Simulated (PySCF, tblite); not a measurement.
# C₆H₁₈BP: geometry, infrared bands and NMR shifts

Wanted: the infrared bands and NMR shifts of C₆H₁₈BP (`[BH3-][P@@H+](CC)C(C)(C)C`), by calculation.

The runs use tblite 0.8.0 and PySCF 2.14.0, with density-fitted response routines of our own; the level of theory stands in each step. All values are computed, except where a source is named. Atoms count from 0, in the outputs and in this text.

### Step 1. The molecule as given

26 atoms, charge 0, multiplicity 1; geometry from: force field or distance geometry start.

Bonds of the start (Å): B0–P1 1.91, P1–C2 1.81, C2–C3 1.50, P1–C4 1.81, C4–C5 1.51, C4–C6 1.53, C4–C7 1.51, B0–H8 1.18, B0–H9 1.20, B0–H10 1.20, P1–H11 1.39, C2–H12 1.10, C2–H13 1.11, C3–H14 1.09, C3–H15 1.09, C3–H16 1.12, C5–H17 1.10, C5–H18 1.10, C5–H19 1.11, C6–H20 1.12, C6–H21 1.10, C6–H22 1.11, C7–H23 1.08, C7–H24 1.11, C7–H25 1.12.

### Step 2. Relaxing the molecule with GFN2-xTB

The job: settings as JSON, then the geometry in Å.

```
{"job": {"kind": "relax", "xc": "GFN2-xTB", "basis": "xTB"}, "charge": 0, "multiplicity": 1}
B      0.987000     1.312200     1.306000
P      0.482800     0.573700    -0.383800
C      1.654300    -0.691100    -0.934300
C      2.933300    -0.616900    -0.147200
C     -1.198600    -0.044100    -0.148600
C     -1.804500    -0.616400    -1.406800
C     -2.020700     1.177300     0.250100
C     -1.224000    -1.103300     0.925600
H      1.949000     1.988400     1.201500
H      1.159400     0.378500     2.041500
H      0.045700     1.904300     1.763700
H      0.423600     1.606900    -1.312900
H      1.212800    -1.694600    -0.849500
H      1.931200    -0.493300    -1.995500
H      3.685500    -1.258300    -0.616900
H      3.272500     0.422900    -0.147500
H      2.782900    -0.888800     0.928200
H     -1.410700    -1.634100    -1.573900
H     -1.692800     0.026600    -2.288600
H     -2.890100    -0.729900    -1.200600
H     -1.385900     2.099000     0.214800
H     -2.859900     1.365200    -0.443400
H     -2.357000     1.100300     1.309600
H     -0.368300    -0.952300     1.575100
H     -2.179900    -1.091200     1.486500
H     -1.148400    -2.118400     0.460100
```

Run with:

```
OMP_NUM_THREADS=1 python probes_run.py task.json out
```

This one command runs all jobs of the session in turn.

**Question.** This job is followed by: GFN2-xTB harmonic vibrations, gas phase; GIAO PBE0/pcSseg-1 NMR shielding, non-relativistic, gas phase. Predict these results of the whole session: strongest single infrared mode (GFN2-xTB); zero-point energy (GFN2-xTB); ¹³C shifts against TMS (PBE0/pcSseg-1, means over atoms taken as alike); ¹H shifts against TMS (PBE0/pcSseg-1, means over atoms taken as alike); ¹¹B shifts against BF3·OEt2 (PBE0/pcSseg-1); ³¹P shifts against H3PO4 (PBE0/pcSseg-1).

The runs gave:

```
                                                               quantity                                   value
                              strongest single infrared mode (GFN2-xTB)                   2233 cm⁻¹, 289 km/mol
                                           zero-point energy (GFN2-xTB)                          141.0 kcal/mol
¹³C shifts against TMS (PBE0/pcSseg-1, means over atoms taken as alike)              31.9, 28.4, 16.8, 11.7 ppm
 ¹H shifts against TMS (PBE0/pcSseg-1, means over atoms taken as alike)  3.99, 1.85, 1.37, 1.28, 1.20, 0.65 ppm
                            ¹¹B shifts against BF3·OEt2 (PBE0/pcSseg-1)                               -54.9 ppm
                               ³¹P shifts against H3PO4 (PBE0/pcSseg-1)                                13.6 ppm
```

What this shows: Relaxing lowered the energy by 0.998 eV in 145 steps; the close pair that moved most is P1–C4, from 1.807 to 1.873 Å. No mode is imaginary among the 72: a minimum at this level. The strongest single mode, at 2233 cm⁻¹, moves mainly H11. GFN2-xTB is a fitted tight-binding method: band positions and strengths are rough. Its intensities can rank the bands wrongly. At PBE0/pcSseg-1: The largest span, 124 ppm, is at P1, where the paramagnetic term is -667 ppm.

One of the runs behind this, the PBE0/pcSseg-1 NMR shielding run (26 atoms in its input), took 2.4 min of wall time on one thread (processor not recorded).
